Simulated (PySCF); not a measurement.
**C₇H₈N₂: a tour of settings**

Which settings matter for C₇H₈N₂ (`C#CC/N=C(/C)CC#N`)?

The runs use PySCF 2.14.0, with density-fitted response routines of our own; the level of theory stands in each step. All values are computed, except where a source is named. Atoms count from 0, in the outputs and in this text.

**1. Starting geometry**

17 atoms, charge 0, multiplicity 1; geometry from: GFN2-xTB.

Bonds of the start (Å): C0–C1 1.20, C1–C2 1.45, C2–N3 1.45, N3–C4 1.25, C4–C5 1.49, C4–C6 1.53, C6–C7 1.44, C7–N8 1.14, C0–H9 1.05, C2–H10 1.10, C2–H11 1.10, C5–H12 1.09, C5–H13 1.09, C5–H14 1.09, C6–H15 1.09, C6–H16 1.09.

**2. NMR shieldings: PBE0/pcSseg-1**

The job: settings as JSON, then the geometry in Å.

```
{"job": {"kind": "nmr", "xc": "PBE0", "basis": "pcSseg-1"}, "charge": 0, "multiplicity": 1}
C      2.829865     0.364239    -1.173741
C      2.155279    -0.379336    -0.521115
C      1.296614    -1.220480     0.295591
N      0.381124    -0.462572     1.120634
C     -0.542214     0.242815     0.650497
C     -1.459802     0.957647     1.585769
C     -0.850829     0.433921    -0.836861
C     -1.459972    -0.762972    -1.349833
N     -1.946543    -1.727555    -1.725989
H      3.449406     0.984007    -1.750759
H      0.750264    -1.913844    -0.360489
H      1.921266    -1.804375     0.980577
H     -1.406005     2.032492     1.416296
H     -1.183812     0.741526     2.613333
H     -2.486324     0.636564     1.410864
H      0.079717     0.617536    -1.383758
H     -1.535034     1.272414    -0.980926
```

With the program's defaults for keys left out, this is: GIAO PBE0/pcSseg-1 NMR shielding, non-relativistic, gas phase.

The run is started by

```sh
> OMP_NUM_THREADS=1 python probes_run.py task.json out
```

The driver reads the jobs from task.json and runs them one after another.

What it wrote:

```text
coarse grid: 14688 points
cycle   1  E = -380.3030847730  dE =  1.333e+00  |g| = 6.059e-01  |ddm| = 3.940e+00
cycle   2  E = -380.1086572271  dE =  1.944e-01  |g| = 1.132e+00  |ddm| = 1.688e+00
cycle   3  E = -380.3848256865  dE = -2.762e-01  |g| = 1.994e-01  |ddm| = 1.038e+00
cycle   4  E = -380.3935554503  dE = -8.730e-03  |g| = 4.748e-02  |ddm| = 1.744e-01
cycle   5  E = -380.3939428965  dE = -3.874e-04  |g| = 2.380e-02  |ddm| = 4.933e-02
cycle   6  E = -380.3940589915  dE = -1.161e-04  |g| = 5.804e-03  |ddm| = 2.196e-02
cycle   7  E = -380.3940661825  dE = -7.191e-06  |g| = 1.545e-03  |ddm| = 5.433e-03
final grid: 143416 points
cycle   8  E = -380.4466930480  dE = -4.536e-05  |g| = 7.497e-03  |ddm| = 3.954e-02
cycle   9  E = -380.4466834614  dE =  9.587e-06  |g| = 9.772e-03  |ddm| = 1.612e-02
cycle  10  E = -380.4467051675  dE = -2.171e-05  |g| = 3.239e-03  |ddm| = 9.337e-03
cycle  11  E = -380.4467077361  dE = -2.569e-06  |g| = 2.588e-04  |ddm| = 2.270e-03
cycle  12  E = -380.4467077498  dE = -1.366e-08  |g| = 1.117e-04  |ddm| = 3.238e-04
cycle  13  E = -380.4467077525  dE = -2.729e-09  |g| = 4.870e-05  |ddm| = 1.202e-04
cycle  14  E = -380.4467077530  dE = -4.652e-10  |g| = 1.464e-05  |ddm| = 4.546e-05
converged SCF energy = -380.4467077530

GIAO shielding tensors (ppm)
atom      isotropic    diamagn.    paramagn.     s11        s22        s33       span
  0 C      107.777     256.367    -148.590     36.593     40.396    246.342    209.749
  1 C      101.965     268.731    -166.767      1.862     10.125    293.907    292.046
  2 C      146.344     247.973    -101.629    128.947    141.386    168.697     39.750
  3 N      -97.626     331.283    -428.909   -421.523   -115.091    243.737    665.260
  4 C       19.048     256.616    -237.568    -81.178     15.925    122.395    203.573
  5 C      153.628     249.214     -95.586    128.974    143.357    188.554     59.581
  6 C      166.916     253.040     -86.123    153.111    167.536    180.102     26.991
  7 C       68.454     261.794    -193.340    -44.785    -42.416    292.563    337.348
  8 N      -33.695     339.912    -373.607   -208.860   -192.043    299.818    508.678
  9 H       30.037      33.640      -3.604     24.845     25.262     40.002     15.157
 10 H       27.135      30.594      -3.459     23.983     26.641     30.780      6.796
 11 H       26.482      27.119      -0.637     21.931     25.627     31.888      9.957
 12 H       29.605      29.426       0.179     26.598     28.263     33.955      7.357
 13 H       29.429      29.243       0.186     25.594     27.760     34.932      9.338
 14 H       29.322      29.026       0.296     26.050     28.667     33.248      7.197
 15 H       27.401      31.580      -4.179     23.012     25.844     33.346     10.334
 16 H       28.873      30.087      -1.214     25.384     27.884     33.350      7.966
```

It took 28 s on 1 thread of Arm Neoverse V1, shared host; peak memory 0.85 GiB.

The references, computed at this level on geometries of the same kind, shield at (ppm): 1H TMS 31.72, 13C TMS 186.9, 15N NH3 267.7. Their shielding less the atom's gives the shift. The references are single molecules in the gas phase, so shifts against H2O, NH3, PH3, H3PO4 or CFCl3 are not on the usual liquid scales and can be off by tens of ppm. Atoms listed in one row are averaged.

```
        atoms                                    environment  σ (ppm)  δ (ppm)  δ scaled to CDCl3
           C4                                     C=N carbon     19.0    167.9              161.9
           C7                                 nitrile carbon     68.5    118.5              113.7
           C1                                  alkyne carbon    102.0     85.0               81.0
           C0                         terminal alkyne carbon    107.8     79.1               75.3
           C2                propargylic sp3 CH2 bonded to N    146.3     40.6               37.7
           C5                                  methyl carbon    153.6     33.3               30.6
           C6                         sp3 CH2 α to a nitrile    166.9     20.0               17.6
     H10, H11  hydrogen on a propargylic sp3 CH2 bonded to N    26.81     4.91               4.73
     H15, H16          hydrogen on an sp3 CH2 α to a nitrile    28.14     3.58               3.48
H12, H13, H14                    hydrogen on a methyl carbon    29.45     2.27               2.24
           H9           hydrogen on a terminal alkyne carbon    30.04     1.68               1.69
           N3                                 imine nitrogen    -97.6    365.4                  –
           N8                               nitrile nitrogen    -33.7    301.4                  –
```

The scaled column applies a straight-line fit of computed shieldings to shifts measured in CDCl3 (root-mean-square error 0.16 ppm for H, 1.9 ppm for C).

The run also stored atomic charges by several schemes (e):

```
atoms  Mulliken    IAO  Hirshfeld  ESP fit
   C0     -0.33  -0.25      -0.11    -0.42
   C1      0.07  -0.04      -0.04    -0.06
   C2      0.05  -0.18      -0.01     0.23
   N3     -0.39  -0.28      -0.15    -0.62
   C4     -0.04   0.20       0.11     0.72
   C5     -0.19  -0.44      -0.12    -0.61
   C6     -0.19  -0.35      -0.05    -0.51
   C7      0.06   0.14       0.09     0.43
   N8     -0.25  -0.25      -0.23    -0.48
```

Mayer bond orders: C0–C1 2.59, C1–C2 1.03, C2–N3 0.97, N3–C4 2.01, C4–C5 1.03, C4–C6 0.94, C6–C7 1.01, C7–N8 3.03.

**3. Excited states and response: PBE0/def2-SVPD**

Settings changed since step 2:

```diff
@@ -1,2 +1,2 @@
-{"job": {"kind": "nmr", "xc": "PBE0", "basis": "pcSseg-1"}, "charge": 0, "multiplicity": 1}
+{"job": {"kind": "uv", "xc": "PBE0", "basis": "def2-SVPD", "nstates": 6, "ntriplets": 2}, "charge": 0, "multiplicity": 1}
 C      2.829865     0.364239    -1.173741
```

Level: TDDFT PBE0/def2-SVPD, vertical, gas phase, core orbitals frozen in the response.

What it wrote:

```text
coarse grid: 14688 points
cycle   1  E = -380.0912301178  dE =  1.257e+00  |g| = 5.830e-01  |ddm| = 8.866e+00
cycle   2  E = -379.8964212277  dE =  1.948e-01  |g| = 1.113e+00  |ddm| = 3.911e+00
cycle   3  E = -380.1698313156  dE = -2.734e-01  |g| = 1.858e-01  |ddm| = 2.292e+00
cycle   4  E = -380.1776398418  dE = -7.809e-03  |g| = 4.649e-02  |ddm| = 3.540e-01
cycle   5  E = -380.1780167544  dE = -3.769e-04  |g| = 2.400e-02  |ddm| = 1.099e-01
cycle   6  E = -380.1781392829  dE = -1.225e-04  |g| = 5.329e-03  |ddm| = 6.134e-02
cycle   7  E = -380.1781455995  dE = -6.317e-06  |g| = 1.331e-03  |ddm| = 1.221e-02
final grid: 143416 points
cycle   8  E = -380.2297431088  dE = -4.938e-05  |g| = 6.985e-03  |ddm| = 1.941e-01
cycle   9  E = -380.2297365406  dE =  6.568e-06  |g| = 8.712e-03  |ddm| = 4.334e-02
cycle  10  E = -380.2297541825  dE = -1.764e-05  |g| = 2.962e-03  |ddm| = 2.264e-02
cycle  11  E = -380.2297563696  dE = -2.187e-06  |g| = 2.672e-04  |ddm| = 4.412e-03
cycle  12  E = -380.2297563854  dE = -1.581e-08  |g| = 1.072e-04  |ddm| = 7.385e-04
cycle  13  E = -380.2297563881  dE = -2.651e-09  |g| = 4.655e-05  |ddm| = 2.870e-04
cycle  14  E = -380.2297563884  dE = -3.886e-10  |g| = 2.119e-05  |ddm| = 8.137e-05
converged SCF energy = -380.2297563884

Static polarisability (au): isotropic 89.686, principal 81.478 86.174 101.406

Singlet excitations
state   eV       nm        f      main configurations
  1   4.8377    256.3   0.00103   H->L 0.95
  2   6.2357    198.8   0.00163   H-1->L 0.73, H->L+2 0.08
  3   6.4697    191.6   0.03572   H->L+2 0.55, H-1->L 0.18
  4   6.6752    185.7   0.01000   H-2->L 0.55, H->L+1 0.21, H->L+2 0.08
  5   6.7256    184.3   0.00656   H->L+1 0.68, H-2->L 0.25
  6   6.9004    179.7   0.00244   H-1->L+2 0.30, H->L+4 0.26, H->L+3 0.14

Triplet excitations (Tamm-Dancoff, eV): 4.0981 4.8745
```

It took 50 s on 1 thread of Arm Neoverse V1, shared host; peak memory 0.99 GiB.

The orbitals next to the gap, with their largest atomic shares:

```
orbital     eV                      atoms
 HOMO−3  -9.05   N3 36 %, C4 21 %, C2 9 %
 HOMO−2  -8.63  C1 36 %, C0 34 %, N3 12 %
 HOMO−1  -8.26   C0 38 %, C1 35 %, C2 6 %
   HOMO  -7.41    N3 48 %, C2 9 %, C0 8 %
   LUMO  -0.77   C4 29 %, N3 29 %, C6 7 %
 LUMO+1   0.37  C5 14 %, C7 13 %, C6 12 %
 LUMO+2   0.48   C0 23 %, C1 20 %, H9 8 %
```

With each of the 6 states as a Gaussian band of 0.4 eV half-width at 1/e, the curve within the window shown has maxima at 256 nm (ε 42), 189 nm (ε 2,100) L/(mol cm). Beyond the last state computed it falls off for lack of states. The curve at chosen wavelengths:

(nm, ε (L/mol/cm)): (172, 245), (177, 728), (182, 1437), (186, 1909), (191, 2030), (196, 1610), (201, 984), (206, 479), (210, 234), (215, 82), (220, 26), (225, 9), (230, 8), (234, 12), (239, 20), (244, 29), (249, 37), (254, 41), (258, 41), (263, 38), (268, 31), (273, 24), (278, 17), (282, 12), (287, 8), (292, 5)

Further results of this job:

```
           property  computed
  dipole moment (D)      3.47
polarisability (Å³)     13.29
 HOMO–LUMO gap (eV)      6.63
      −ε(HOMO) (eV)      7.41
```

(Continued in part 2 of 2.)
